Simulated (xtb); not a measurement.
# C3H2BrF (SMILES FC1C=C1Br) at GFN2-xTB

Aim: the vertical electron affinity of C3H2BrF at GFN2-xTB, from 2 runs. 

The results are computed with xtb 6.7.1.

6 further runs of the same task are left out: 6 set aside as unsound or not needed.

## (1) The molecule

C3H2BrF: 7 atoms, total charge 0, spin state singlet. As SMILES, `FC1C=C1Br`. The shape was relaxed beforehand at GFN2-xTB.

Bond lengths: F1–C2 1.375 Å, C2–C3 1.493 Å, C2–C4 1.479 Å, C3–C4 1.309 Å, C4–Br5 1.840 Å, C2–H6 1.084 Å, C3–H7 1.062 Å. Some angles: F1–C2–C3 118.3°, F1–C2–C4 118.4°, C3–C2–C4 52.3°, C2–C3–C4 63.3°, C2–C4–C3 64.4°, C2–C4–Br5 145.7°, C3–C4–Br5 149.8°, F1–C2–H6 108.8°, C3–C2–H6 124.6°, C4–C2–H6 124.6°.

## (2) Energy and forces at GFN2-xTB

Input file struc.xyz:

```xyz
7
start
F     -0.70607000     0.19457100     1.70355500
C     -0.44613600    -0.39304900     0.48771500
C      0.92309500    -0.24858800    -0.09077800
C     -0.02514900     0.47082800    -0.63646100
Br    -0.56325600     1.70824900    -1.88806300
H     -1.06665200    -1.27612700     0.38749400
H      1.94526700    -0.52378500    -0.00906200
```

On the command line:

```sh
$ xtb struc.xyz --json --grad | tee struc.out
```

Standard output:

```text
* xtb version 6.7.1
[...]
          :  # basis functions                  28          :
[...]
          :  # electrons                        28          :
[...]
          :  Hamiltonian                  GFN2-xTB          :
[...]
          :  net charge                          0          :
          :  unpaired electrons                  0          :
[...]
   *** convergence criteria satisfied after 13 iterations ***
[...]
         ::                     SUMMARY                     ::
         :::::::::::::::::::::::::::::::::::::::::::::::::::::
         :: total energy             -16.154516057500 Eh    ::
         :: gradient norm              0.000554332945 Eh/a0 ::
         :: HOMO-LUMO gap              4.310409511577 eV    ::
         ::.................................................::
         :: SCC energy               -16.303282757386 Eh    ::
         :: -> isotropic ES            0.017161811170 Eh    ::
         :: -> anisotropic ES         -0.000002145651 Eh    ::
         :: -> anisotropic XC          0.000433660953 Eh    ::
         :: -> dispersion             -0.003993398524 Eh    ::
         :: repulsion energy           0.148766699885 Eh    ::
         :: add. restraining           0.000000000000 Eh    ::
         :: total charge              -0.000000000000 e     ::
         :::::::::::::::::::::::::::::::::::::::::::::::::::::
[...]
        14        2.0000           -0.4277832             -11.6406 (HOMO)
        15                         -0.2693785              -7.3302 (LUMO)
[...]
     #   Z          covCN         q      C6AA      α(0)
     1   9 F        0.783    -0.248    11.742     4.048
     2   6 C        3.666     0.146    18.464     6.162
     3   6 C        2.898    -0.053    29.305     8.876
     4   6 C        2.879     0.086    26.093     8.374
     5  35 Br       0.935    -0.078   187.081    22.053
     6   1 H        0.925     0.053     2.289     2.366
     7   1 H        0.927     0.094     1.839     2.121
[...]
     #   Z sym  total        # sym  WBO       # sym  WBO       # sym  WBO
 ---------------------------------------------------------------------------
     1   9 F    1.030 --     2 C    0.920
     2   6 C    3.848 --     4 C    0.958     6 H    0.957     3 C    0.941
                             1 F    0.920
     3   6 C    3.940 --     4 C    1.846     7 H    0.960     2 C    0.941
                             5 Br   0.137
     4   6 C    3.917 --     3 C    1.846     5 Br   1.053     2 C    0.958
     5  35 Br   1.259 --     4 C    1.053     3 C    0.137
     6   1 H    0.997 --     2 C    0.957
     7   1 H    0.991 --     3 C    0.960
 ---------------------------------------------------------------------------
[...]
molecular dipole:
                 x           y           z       tot (Debye)
 q only:        0.435      -0.569      -0.443
   full:        0.546      -0.783      -0.306       2.548
molecular quadrupole (traceless):
[...]
          | TOTAL ENERGY              -16.154516057500 Eh   |
          | GRADIENT NORM               0.000554332945 Eh/α |
          | HOMO-LUMO GAP               4.310409511577 eV   |
           -------------------------------------------------
[...]
```

Standard error:

```text
normal termination of xtb
```

It took 0.029 s on 1 thread of Intel Xeon 6975P-C (Granite Rapids), shared host.

## (3) The doublet anion: the charge distribution at GFN2-xTB

Input file .CHRG:

```
-1
```

Input file .UHF:

```
1
```

Input file mol.xyz:

```xyz
7
start
F     -0.706070     0.194571     1.703555
C     -0.446136    -0.393049     0.487715
C      0.923095    -0.248588    -0.090778
C     -0.025149     0.470828    -0.636461
Br    -0.563256     1.708249    -1.888063
H     -1.066652    -1.276127     0.387494
H      1.945267    -0.523785    -0.009062
```

On the command line:

```sh
$ xtb --lmo --cma -- mol.xyz > mol.out 2> xtb.err
```

Standard output:

```text
* xtb version 6.7.1
[...]
          :  # basis functions                  28          :
[...]
          :  # electrons                        29          :
[...]
          :  Hamiltonian                  GFN2-xTB          :
[...]
          :  net charge                         -1          :
          :  unpaired electrons                  1          :
[...]
   *** convergence criteria satisfied after 18 iterations ***
[...]
         ::                     SUMMARY                     ::
         :::::::::::::::::::::::::::::::::::::::::::::::::::::
         :: total energy             -16.281667262101 Eh    ::
         :: gradient norm              0.128449187146 Eh/a0 ::
         :: HOMO-LUMO gap              0.065831104957 eV    ::
         ::.................................................::
         :: SCC energy               -16.430433961987 Eh    ::
         :: -> isotropic ES            0.132435504165 Eh    ::
         :: -> anisotropic ES         -0.004703015008 Eh    ::
         :: -> anisotropic XC         -0.011864422764 Eh    ::
         :: -> dispersion             -0.004755835386 Eh    ::
         :: repulsion energy           0.148766699885 Eh    ::
         :: add. restraining           0.000000000000 Eh    ::
         :: total charge              -1.000000000000 e     ::
         :::::::::::::::::::::::::::::::::::::::::::::::::::::
[...]
        15        0.7813            0.0069195               0.1883 (HOMO)
        16        0.2187            0.0093387               0.2541 (LUMO)
[...]
     #   Z          covCN         q      C6AA      α(0)
     1   9 F        0.783    -0.335    12.728     4.214
     2   6 C        3.666     0.127    18.761     6.211
     3   6 C        2.898    -0.189    32.978     9.416
     4   6 C        2.879    -0.055    29.355     8.882
     5  35 Br       0.935    -0.422   197.000    22.630
     6   1 H        0.925    -0.066     4.502     3.318
     7   1 H        0.927    -0.060     4.333     3.255
[...]
     #   Z sym  total        # sym  WBO       # sym  WBO       # sym  WBO
 ---------------------------------------------------------------------------
     1   9 F    0.944 --     2 C    0.860
     2   6 C    3.756 --     3 C    0.975     6 H    0.956     4 C    0.920
                             1 F    0.860
     3   6 C    3.173 --     4 C    1.044     2 C    0.975     7 H    0.968
                             5 Br   0.133
     4   6 C    2.846 --     3 C    1.044     2 C    0.920     5 Br   0.837
     5  35 Br   1.008 --     4 C    0.837     3 C    0.133
     6   1 H    0.995 --     2 C    0.956
     7   1 H    0.995 --     3 C    0.968
 ---------------------------------------------------------------------------
[...]
molecular dipole:
                 x           y           z       tot (Debye)
 q only:       -2.937       0.988       0.401
   full:       -4.099       0.855       0.348      10.679
molecular quadrupole (traceless):
[...]
          | TOTAL ENERGY              -16.281667262101 Eh   |
          | GRADIENT NORM               0.128449187146 Eh/α |
          | HOMO-LUMO GAP               0.065831104957 eV   |
           -------------------------------------------------
[...]
```

Standard error:

```text
normal termination of xtb
```

Wall time 0.029 s (1 thread of Intel Xeon 6975P-C (Granite Rapids), shared host).

Atomic charges (e):

| atom | Mulliken |
| --- | --- |
| F1 | -0.335 |
| C2 | +0.127 |
| C3 | -0.189 |
| C4 | -0.055 |
| Br5 | -0.422 |
| H6 | -0.066 |
| H7 | -0.060 |

## (4) Outcome

Level: GFN2-xTB.

| quantity | value |
| --- | --- |
| singlet C3H2BrF: total energy | -16.15452 Eh |
| singlet C3H2BrF: dipole moment | 2.55 D |
| singlet C3H2BrF: HOMO energy | -11.64 eV |
| singlet C3H2BrF: LUMO energy | -7.33 eV |
| singlet C3H2BrF: HOMO–LUMO gap | 4.31 eV |
| singlet C3H2BrF: dispersion energy | -10.48 kJ/mol |
| singlet C3H2BrF: largest force on an atom | 0.021 eV/Å |
| singlet C3H2BrF: mean polarisability (D4 model) | 54.0 bohr³ |
| doublet anion: total energy | -16.28167 Eh |
| doublet anion: HOMO energy (partly filled) | 0.19 eV |
| doublet anion: LUMO energy | 0.25 eV |
| doublet anion: dispersion energy | -12.49 kJ/mol |
| doublet anion: mean polarisability (D4 model) | 57.9 bohr³ |
| vertical electron affinity (to the doublet anion) | 3.460 eV |

What this shows: A minimal valence basis can't be trusted even for the sign of an electron affinity. xTB total energies overstate such differences by several eV unless an empirical shift is taken off; none is applied here. Mulliken charges (doublet anion) run from -0.42 on Br5 to +0.13 on C2. The HOMO (doublet anion) lies at positive energy, 0.19 eV: the electron is unbound at this level or held by a compact basis; values depend on the basis.
